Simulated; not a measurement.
**SiH₄O₃ (built from SMILES O[SiH](O)O): a barrier at many levels of theory**

How high is the barrier of this step (H2–H4 formed, Si1–H2 broken, O3–H4 broken), and how far do cheaper methods land from CCSD(T)?

The runs use an electronic-structure code, Gaussian basis; single points in def2-TZVPP on PBE0-D4/def2-TZVP structures.

Levels: SPW92, PBE-D4, BLYP-D4, r2SCAN-D4, B97M-V, PBE0-D4, B3LYP-D4, r2SCAN0-D4, BHLYP-D4, CAM-B3LYP-D4, wB97X-V, wB97M-V, B2PLYP, PBE-QIDH, RPA on PBE, Hartree-Fock, MP2, CCSD, CCSD(T). The reference is CCSD(T) at the basis limit, from triple and quadruple zeta. Zero-point energies come from PBE0-D4 vibrations.

Correlated methods freeze the cores. B3LYP uses VWN-RPA correlation. B2PLYP carries no dispersion term here.

43 further runs of the same task are left out: 1 that didn't finish, 42 set aside as unsound or not needed.

## 1. Start, saddle and end, as given

Charge 0, multiplicity 1. The folders r, ts and p hold the start, the saddle and the end; their coordinates stand in the first inputs.

```csv
pair,r (Å),ts (Å),p (Å)
H2–H4,2.822,0.943,0.753
Si1–H2,1.476,1.756,2.611
O3–H4,0.958,1.470,2.683
```

## 2. SPW92/def2-TZVPP

r/in.yaml reads:

```yaml
crystal:
  periodic: [false, false, false]
  atoms:
    - {symbol: Si, position_ang: [0.338022, 0.059798, -0.021343]}
    - {symbol: H, position_ang: [1.793196, -0.136515, -0.169440]}
    - {symbol: O, position_ang: [-0.452859, -1.374379, -0.128416]}
    - {symbol: H, position_ang: [-0.260351, -1.937287, -0.879157]}
    - {symbol: O, position_ang: [-0.048980, 1.130825, -1.187505]}
    - {symbol: O, position_ang: [-0.092978, 0.672797, 1.429754]}
    - {symbol: H, position_ang: [-0.913744, 1.542790, -1.142594]}
    - {symbol: H, position_ang: [-0.362407, 0.041869, 2.098799]}
basis:
  gaussian: {orbitals: def2-TZVPP}
hamiltonian: {xc: lda}
```

ts/in.yaml reads:

```yaml
crystal:
  periodic: [false, false, false]
  atoms:
    - {symbol: Si, position_ang: [-0.260317, -0.101967, -0.112828]}
    - {symbol: H, position_ang: [1.378911, -0.673293, -0.377825]}
    - {symbol: O, position_ang: [-0.707941, -1.568915, -0.322928]}
    - {symbol: H, position_ang: [0.743791, -1.368152, -0.439789]}
    - {symbol: O, position_ang: [-0.401774, 1.047720, -1.231751]}
    - {symbol: O, position_ang: [-0.179900, 0.636538, 1.326857]}
    - {symbol: H, position_ang: [-0.334568, 1.959768, -0.940067]}
    - {symbol: H, position_ang: [-0.238302, 0.068201, 2.098431]}
basis:
  gaussian: {orbitals: def2-TZVPP}
hamiltonian: {xc: lda}
```

p/in.yaml reads:

```yaml
crystal:
  periodic: [false, false, false]
  atoms:
    - {symbol: Si, position_ang: [-0.698173, -0.093853, -0.056796]}
    - {symbol: H, position_ang: [1.813318, -0.690275, -0.451032]}
    - {symbol: O, position_ang: [-1.271239, -1.481405, -0.216092]}
    - {symbol: H, position_ang: [1.384248, -1.300369, -0.550978]}
    - {symbol: O, position_ang: [-0.535196, 1.018025, -1.210998]}
    - {symbol: O, position_ang: [-0.211464, 0.610031, 1.320713]}
    - {symbol: H, position_ang: [-0.197581, 1.875858, -0.941566]}
    - {symbol: H, position_ang: [-0.284013, 0.061889, 2.106848]}
basis:
  gaussian: {orbitals: def2-TZVPP}
hamiltonian: {xc: lda}
```

One command serves all of them, each in its own folder.

Started as:

```sh
$ dft run in.yaml --threads 2 --pin off --events-out ev --progress --plain --max-ram 4352MiB
```

The runs that follow: PBE-D4/def2-TZVPP; BLYP-D4/def2-TZVPP; r2SCAN-D4/def2-TZVPP; B97M-V/def2-TZVPP; PBE0-D4/def2-TZVPP; B3LYP-D4/def2-TZVPP; r2SCAN0-D4/def2-TZVPP; BHLYP-D4/def2-TZVPP; CAM-B3LYP-D4/def2-TZVPP; wB97X-V/def2-TZVPP; wB97M-V/def2-TZVPP; B2PLYP/def2-TZVPP; PBE-QIDH/def2-TZVPP; RPA on PBE/def2-TZVPP; CCSD(T)/def2-TZVPP; MP2/def2-QZVPP; Vibrations of the start structure; Vibrations of the end structure.

Before running it: what results should come out? Wanted: barrier, CCSD(T)/CBS; reverse barrier, CCSD(T)/CBS; step energy, CCSD(T)/CBS; barrier with zero-point energy; step energy with zero-point energy; imaginary mode at the saddle; largest T1 diagnostic.

The runs gave:

| quantity | value |
| --- | --- |
| barrier, CCSD(T)/CBS | 61.5 kcal/mol |
| reverse barrier, CCSD(T)/CBS | 15.1 kcal/mol |
| step energy, CCSD(T)/CBS | +46.4 kcal/mol |
| barrier with zero-point energy | 58.8 kcal/mol |
| step energy with zero-point energy | +42.7 kcal/mol |
| imaginary mode at the saddle | 1155i cm⁻¹ |
| largest T1 diagnostic | 0.015 |

In words: PBE-QIDH is the best functional here (+0.3 kcal/mol from CCSD(T)/CBS); SPW92 is the worst (-11.2 kcal/mol). CAM-B3LYP-D4 is as near within the digits shown. By rung, the mean size of the error is: LDA 11.2, GGA 8.0, meta-GGA 4.8, hybrid 2.6, range-separated hybrid 0.4, double hybrid 0.9 kcal/mol. PBE-D4 gives a barrier 9.1 kcal/mol too low, outside chemical accuracy (1 kcal/mol). Every functional without exact exchange puts the forward barrier too low. The barrier rises with the share of exact exchange, from BLYP-D4 through B3LYP-D4 to BHLYP-D4 (-6.8, -1.8, +5.2 kcal/mol). Hartree-Fock, with no correlation, is off by +15.5 kcal/mol. Zero-point motion lowers the barrier by 2.7 kcal/mol.

Cost: 98 of the runs behind this (inputs of 2 to 8 atoms) took 0.1 to 99 s of wall time each (median 3.8 s), on 2 threads of Intel Xeon Platinum 8259CL. Of these: CCSD(T)/def2-QZVPP (2 atoms), 0.35 s; BHLYP-D4/def2-TZVPP (5 runs, 2 to 8 atoms), 0.15 to 3.7 s each; r2SCAN-D4/def2-TZVPP (5 runs, 2 to 8 atoms), 0.4 to 4.4 s each; wB97M-V/def2-TZVPP (5 runs, 2 to 8 atoms), 0.3 to 11 s each; MP2/def2-QZVPP (4 runs, 6 to 8 atoms), 16 to 18 s each; PBE0-D4/def2-TZVP vibrational analysis (5 runs, 2 to 8 atoms), 0.35 to 99 s each. Each time covers all that its run computed. The hosts were shared with other jobs. The program was a development build.
